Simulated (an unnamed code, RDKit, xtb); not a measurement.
# Solving CH2B2ClF2, step by step, part 2 of 2

Given the formula CH2B2ClF2 (odd number of electrons) and nothing else, which arrangement of the atoms is the most stable in the gas at 298.15 K, and what are its properties?

xtb, the unnamed code and PySCF; isolated molecules.

**11. c338c at MP2/def2-TZVPP**

input.yaml reads:

```yaml
crystal:
  periodic: [false, false, false]
  atoms:
    - {symbol: C, position_ang: [-0.855209, -0.905813, 2.688408]}
    - {symbol: B, position_ang: [-1.274009, -1.670885, 3.974811]}
    - {symbol: B, position_ang: [0.549681, -0.979581, 2.057875]}
    - {symbol: Cl, position_ang: [0.894786, -0.067745, 0.601051]}
    - {symbol: F, position_ang: [-2.493746, -1.569792, 4.471640]}
    - {symbol: F, position_ang: [-0.428500, -2.450816, 4.621151]}
    - {symbol: H, position_ang: [-1.615840, -0.277124, 2.208339]}
    - {symbol: H, position_ang: [1.443865, -1.640978, 2.517029]}
basis:
  gaussian: {orbitals: def2-TZVPP}
magnetization: {spin_polarized: true, initial_magnetization: 1}
correlation: {method: mp2, frozen_orbitals: {H: 0, B: 1, C: 1, Cl: 5, F: 1}}
```

On the command line:

```
dft run input.yaml --threads 2 --pin off --max-ram 4350MiB --events-out events.jsonl --progress --plain --runs-dir runs
```

Log (excerpt; [...] marks lines left out):

```text
Warning: RAYON_NUM_THREADS=2 ignored (pool sized by the plan → 2); use --threads N
Functional definition: HF
  name "HF"
[...]
1406 factors; integrals over basis functions are off by at most 1.2e-3 eV
[...]
mean field -20328.62903954 eV, -747.0633379636 hartree, gradient 2.7e-6 eV, S^2 0.757592; 0 other end points of the search recorded, 0 dependent functions left out
10 core orbitals not correlated: weight in the atoms' cores, before any rotation towards them, 1.000 or more for the frozen orbitals, at most 0.000 for the correlated occupied ones
reference -20328.62903954 eV, -747.0633379636 hartree; 17, 16 occupied and 198, 199 virtual orbitals, 1406 factors
second order -27.19405807 eV of doubles, -0.00000000 eV of singles
Total energy: -20355.82309762 eV, -748.0627011649 hartree
```

It took 5.7 s on 2 threads of Intel Xeon Platinum 8488C (Sapphire Rapids), shared host.

**12. c338a at CCSD(T)/def2-SVP**

input.yaml reads:

```yaml
crystal:
  periodic: [false, false, false]
  atoms:
    - symbol: C
      position_ang: [-0.282435, -0.755853, 3.271829]
    - symbol: B
      position_ang: [-1.353325, -1.740909, 3.815524]
    - symbol: B
      position_ang: [0.411199, -0.791697, 1.900691]
    - symbol: Cl
      position_ang: [-0.411589, -1.442320, 0.498251]
    - symbol: F
      position_ang: [-1.651880, -2.868171, 3.201040]
    - symbol: F
      position_ang: [-2.000581, -1.483388, 4.939123]
    - symbol: H
      position_ang: [0.018401, 0.048424, 3.956992]
    - symbol: H
      position_ang: [1.528853, -0.371006, 1.732329]
basis:
  gaussian: {orbitals: def2-SVP}
magnetization: {spin_polarized: true, initial_magnetization: 1}
correlation: {method: ccsd_t, frozen_orbitals: {H: 0, B: 1, C: 1, Cl: 5, F: 1}}
scf: {omitted_lower_state_checks: [cluster_reference]}
```

On the command line:

```
dft run input.yaml --threads 2 --pin off --max-ram 4350MiB --events-out events.jsonl --progress --plain --runs-dir runs
```

Log (excerpt; [...] marks lines left out):

```text
Warning: RAYON_NUM_THREADS=2 ignored (pool sized by the plan → 2); use --threads N
[... 2 set-up lines as earlier in the session ...]
[...]
950 factors; integrals over basis functions are off by at most 9.2e-4 eV
[...]
mean field -20314.83258545 eV, -746.5563276271 hartree, gradient 2.2e-6 eV, S^2 0.756992; 0 other end points of the search recorded, 0 dependent functions left out
10 core orbitals not correlated: weight in the atoms' cores, before any rotation towards them, 1.000 or more for the frozen orbitals, at most 0.000 for the correlated occupied ones
reference -20314.83258545 eV, -746.5563276271 hartree; 17, 16 occupied and 71, 72 virtual orbitals, 950 factors
second order -20.73112527 eV of doubles, -0.00000000 eV of singles
cycle   1  -21.31300956 eV  change   -5.8e-1 eV  update   1.1e-1
[...]
cycle  12  -21.89123806 eV  change   -1.4e-5 eV  update   2.4e-5
perturbative correction -0.48914442 eV, -0.0179757259 hartree
Total energy: -20337.21296793 eV, -747.3787915135 hartree
Checks for a lower state left out: cluster_reference
```

It took 20 s on 2 threads of Intel Xeon Platinum 8488C (Sapphire Rapids), shared host; peak memory 0.89 GiB.

**13. The ranking**

Energies in kcal/mol from c338c; G adds the thermal terms to the CCSD(T)/def2-SVP + MP2/def2-TZVPP - MP2/def2-SVP energy. The columns left of the relaxed level are at the tight-binding geometries.

```
label        SMILES     spin  GFN2-xTB  HF/STO-3G  r2SCAN-D4/def2-SVP  PBE0-D3(BJ)/def2-SVP  HF/def2-SVP  MP2/def2-SVP  CCSD(T)/def2-SVP + MP2/def2-TZVPP - MP2/def2-SVP    G  share at equilibrium     T1
c338c  FB(F)[CH]BCl  doublet       0.0        0.0                 0.0                   0.0          0.0           0.0                                               0.0  0.0                77.7 %  0.015
c338a  FB(F)[CH]BCl  doublet       0.5        1.0                 0.5                   0.7          1.3           0.9                                               0.9  0.7                22.2 %  0.015
c984c  FB[CH]B(F)Cl  doublet       3.6       -1.2                 2.7                   3.3          4.0           3.6                                               4.0  4.0                 0.1 %  0.015
c984a  FB[CH]B(F)Cl  doublet       4.0        0.0                 3.3                   4.0          5.3           4.4                                               5.0  4.6               < 0.1 %  0.015
```

Lowest found: c338c, `FB(F)[CH]BCl`, a doublet of point group Cs. Bond lengths: C1–B2 1.554 Å, C1–B3 1.542 Å, B3–Cl4 1.753 Å, B2–F5 1.321 Å, B2–F6 1.319 Å, C1–H7 1.097 Å, B3–H8 1.203 Å. Angles: C1–B2–F5 121.5°, C1–B2–F6 121.6°, F5–B2–F6 116.9°, B2–C1–B3 124.1°, C1–B3–Cl4 119.6°, B2–C1–H7 117.2°, B3–C1–H7 118.7°, C1–B3–H8 123.2°, Cl4–B3–H8 117.2°.

```xyz
8

C    -0.8552   -0.9058    2.6884
B    -1.2740   -1.6709    3.9748
B     0.5497   -0.9796    2.0579
Cl    0.8948   -0.0677    0.6011
F    -2.4937   -1.5698    4.4716
F    -0.4285   -2.4508    4.6212
H    -1.6158   -0.2771    2.2083
H     1.4439   -1.6410    2.5170
```

**14. Density, orbitals and dipole (PBE0/def2-TZVPD)**

input.yaml reads:

```yaml
crystal:
  periodic: [false, false, false]
  atoms:
    - {symbol: C, position_ang: [-0.855209, -0.905813, 2.688408]}
    - {symbol: B, position_ang: [-1.274009, -1.670885, 3.974811]}
    - {symbol: B, position_ang: [0.549681, -0.979581, 2.057875]}
    - {symbol: Cl, position_ang: [0.894786, -0.067745, 0.601051]}
    - {symbol: F, position_ang: [-2.493746, -1.569792, 4.471640]}
    - {symbol: F, position_ang: [-0.428500, -2.450816, 4.621151]}
    - {symbol: H, position_ang: [-1.615840, -0.277124, 2.208339]}
    - {symbol: H, position_ang: [1.443865, -1.640978, 2.517029]}
basis:
  gaussian:
    orbitals: def2-TZVPD
hamiltonian:
  xc: pbe0
magnetization:
  spin_polarized: true
  initial_magnetization: 1
output: {forces: true, orbitals: {seedname: orbitals}}
```

On the command line:

```
dft run input.yaml --threads 2 --pin off --max-ram 4350MiB --events-out events.jsonl --progress --plain --runs-dir runs
```

Log (excerpt; [...] marks lines left out):

```text
Warning: RAYON_NUM_THREADS=2 ignored (pool sized by the plan → 2); use --threads N
[... 2 set-up lines as earlier in the session ...]
[...]
1308 factors; their error is unknown
[...]
mean field -20372.88481729 eV, -748.6897077980 hartree, gradient 4.1e-5 eV, S^2 0.753430; 0 other end points of the search recorded, 0 dependent functions left out
[...]
reference -20372.88487056 eV, -748.6897097559 hartree; 27, 26 occupied and 228, 229 virtual orbitals, 1308 factors
[...]
Atom 3 at     0.894786    -0.067745     0.601051 Å, force    -0.028229    -0.059066     0.097231 eV/Å
Atom 4 at    -2.493746    -1.569792     4.471640 Å, force    -0.023535     0.004667     0.005203 eV/Å
Atom 5 at    -0.428500    -2.450816     4.621151 Å, force     0.017961    -0.023500     0.022910 eV/Å
Atom 6 at    -1.615840    -0.277124     2.208339 Å, force     0.198025    -0.171610     0.135828 eV/Å
Atom 7 at     1.443865    -1.640978     2.517029 Å, force    -0.225198     0.172519    -0.124388 eV/Å
Dipole moment:    -0.078429     0.095861    -0.092602 e Å
```

Run time: 9.9 s. Hardware: 2 threads of Intel Xeon Platinum 8488C (Sapphire Rapids), shared host; peak memory 0.87 GiB.

**15. Frequencies after a tight-binding relaxation (GFN2-xTB)**

start.xyz reads:

```xyz
8
c338c
C     -0.855209    -0.905813     2.688408
B     -1.274009    -1.670885     3.974811
B      0.549681    -0.979581     2.057875
Cl     0.894786    -0.067745     0.601051
F     -2.493746    -1.569792     4.471640
F     -0.428500    -2.450816     4.621151
H     -1.615840    -0.277124     2.208339
H      1.443865    -1.640978     2.517029
```

On the command line:

```
xtb start.xyz --gfn 2 --ohess tight --uhf 1
```

Log (excerpt; [...] marks lines left out):

```text
[...]
         ::                     SUMMARY                     ::
         :::::::::::::::::::::::::::::::::::::::::::::::::::::
         :: total energy             -19.704552025841 Eh    ::
         :: gradient norm              0.000661879739 Eh/a0 ::
         :: HOMO-LUMO gap              4.187076188199 eV    ::
         ::.................................................::
         :: SCC energy               -19.805119117216 Eh    ::
         :: -> isotropic ES            0.075570275998 Eh    ::
         :: -> anisotropic ES          0.001296119655 Eh    ::
         :: -> anisotropic XC         -0.004031463935 Eh    ::
         :: -> dispersion             -0.004119160643 Eh    ::
         :: repulsion energy           0.100567091375 Eh    ::
         :: add. restraining           0.000000000000 Eh    ::
         :: total charge              -0.000000000000 e     ::
         :::::::::::::::::::::::::::::::::::::::::::::::::::::
[...]
          | TOTAL ENERGY              -19.704552025925 Eh   |
          | TOTAL ENTHALPY            -19.659817525213 Eh   |
          | TOTAL FREE ENERGY         -19.700727018628 Eh   |
          | GRADIENT NORM               0.000661743970 Eh/α |
[...]
```

**16. The cation at the same geometry (PBE0/def2-TZVPD)**

Changes to input.yaml since step 14:

```diff
@@ -14,7 +14,4 @@
     orbitals: def2-TZVPD
+total_charge: 1
 hamiltonian:
-  xc: pbe0
-magnetization:
-  spin_polarized: true
-  initial_magnetization: 1
-output: {forces: true, orbitals: {seedname: orbitals}}
+  xc: {name: PBE0}
```

On the command line:

```
dft run input.yaml --threads 2 --pin off --max-ram 4350MiB --events-out events.jsonl --progress --plain --runs-dir runs
```

Log (excerpt; [...] marks lines left out):

```text
Warning: RAYON_NUM_THREADS=2 ignored (pool sized by the plan → 2); use --threads N
[... 2 set-up lines as earlier in the session ...]
[...]
1308 factors; their error is unknown
[...]
mean field -20362.03321895 eV, -748.2909189144 hartree, gradient 1.5e-5 eV, S^2 0.000000; 2 other end points of the search recorded, 0 dependent functions left out
reference -20362.03326779 eV, -748.2909207093 hartree; 26, 26 occupied and 229, 229 virtual orbitals, 1308 factors
Total energy: -20362.03326779 eV, -748.2909207093 hartree
```

It took 6 s on 2 threads of Intel Xeon Platinum 8488C (Sapphire Rapids), shared host.

Difference from the parent: 10.85 eV. Only this spin of the product was run; a higher spin can lie lower.

**17. The anion at the same geometry (PBE0/def2-TZVPD)**

Changes to input.yaml since step 16:

```diff
@@ -12,6 +12,5 @@
 basis:
-  gaussian:
-    orbitals: def2-TZVPD
-total_charge: 1
-hamiltonian:
-  xc: {name: PBE0}
+  gaussian: {orbitals: def2-TZVPD}
+total_charge: -1
+hamiltonian: {xc: pbe0}
+scf: {lower_state_search: off}
```

On the command line:

```
dft run input.yaml --threads 2 --pin off --max-ram 4350MiB --events-out events.jsonl --progress --plain --runs-dir runs
```

Log (excerpt; [...] marks lines left out):

```text
Warning: RAYON_NUM_THREADS=2 ignored (pool sized by the plan → 2); use --threads N
[... 2 set-up lines as earlier in the session ...]
[...]
1308 factors; their error is unknown
[...]
mean field -20375.71340550 eV, -748.7936564975 hartree, gradient 3.4e-6 eV, S^2 0.000000; 0 other end points of the search recorded, 0 dependent functions left out
reference -20375.71345576 eV, -748.7936583444 hartree; 27, 27 occupied and 228, 228 virtual orbitals, 1308 factors
Total energy: -20375.71345576 eV, -748.7936583444 hartree
Checks for a lower state left out: stability, starts, cluster_reference, orbital_swaps, neighbouring_geometries, increment
```

It took 2.9 s on 2 threads of Intel Xeon Platinum 8488C (Sapphire Rapids), shared host.

Parent less the species with the added electron: 2.83 eV.

**18. The quartet at the same geometry (PBE0/def2-TZVPD)**

Changes to input.yaml since step 17:

```diff
@@ -12,5 +12,8 @@
 basis:
-  gaussian: {orbitals: def2-TZVPD}
-total_charge: -1
-hamiltonian: {xc: pbe0}
-scf: {lower_state_search: off}
+  gaussian:
+    orbitals: def2-TZVPD
+magnetization:
+  spin_polarized: true
+  initial_magnetization: 3
+hamiltonian:
+  xc: {name: PBE0}
```

On the command line:

```
dft run input.yaml --threads 2 --pin off --max-ram 4350MiB --events-out events.jsonl --progress --plain --runs-dir runs
```

Log (excerpt; [...] marks lines left out):

```text
Warning: RAYON_NUM_THREADS=2 ignored (pool sized by the plan → 2); use --threads N
[... 2 set-up lines as earlier in the session ...]
[...]
1308 factors; their error is unknown
[...]
mean field -20367.39793699 eV, -748.4880686662 hartree, gradient 3.2e-5 eV, S^2 3.759025; 4 other end points of the search recorded, 0 dependent functions left out
reference -20367.39799015 eV, -748.4880706200 hartree; 28, 25 occupied and 227, 230 virtual orbitals, 1308 factors
Total energy: -20367.39799015 eV, -748.4880706200 hartree
```

Wall time 14 s (2 threads of Intel Xeon Platinum 8488C (Sapphire Rapids), shared host); peak memory 0.88 GiB.

It lies 5.49 eV above the doublet.

**19. Results**

This closing draws on all 2 parts.

| quantity | value |
| --- | --- |
| lowest structure found | FB(F)[CH]BCl, doublet, Cs |
| next finalist | FB(F)[CH]BCl, doublet, 0.7 kcal/mol higher in G |
| share at equilibrium, among the finalists | 77.7 % |
| funnel | 198 starts, 102 minima at GFN2-xTB, 17 screening runs, 2 rescued, 6 relaxed, 4 ranked |
| harmonic wavenumbers, lowest and highest (PBE0-D3(BJ)/def2-SVP) | 29 and 3185 cm⁻¹ |
| rotational constants, same geometry | 0.2983, 0.03361, 0.03021 cm⁻¹ |
| dipole moment (PBE0/def2-TZVPD) | 0.74 D |
| HOMO energy (highest over α and β) (PBE0/def2-TZVPD) | -8.62 eV |
| LUMO energy (lowest over α and β) (PBE0/def2-TZVPD) | -4.68 eV |
| vertical ionisation energy (to the singlet cation) | 10.85 eV |
| vertical electron affinity | 2.83 eV |
| vertical quartet less doublet | +5.49 eV |

In words: The lowest structure found is `FB(F)[CH]BCl`. The next finalist is drawn with the same bonds. At 0.7 kcal/mol the two aren't resolved. GFN2-xTB, r2SCAN-D4/def2-SVP, PBE0-D3(BJ)/def2-SVP, HF/def2-SVP and MP2/def2-SVP already put its bonding pattern lowest among the structures in one piece; HF/STO-3G favours the doublet FB[CH]B(F)Cl. 18 minima inside the window were never screened. Lowest found is not proven lowest: the search is finite, and each finalist counts with one conformer. Patterns outside the rules of the enumeration were met only by chance.
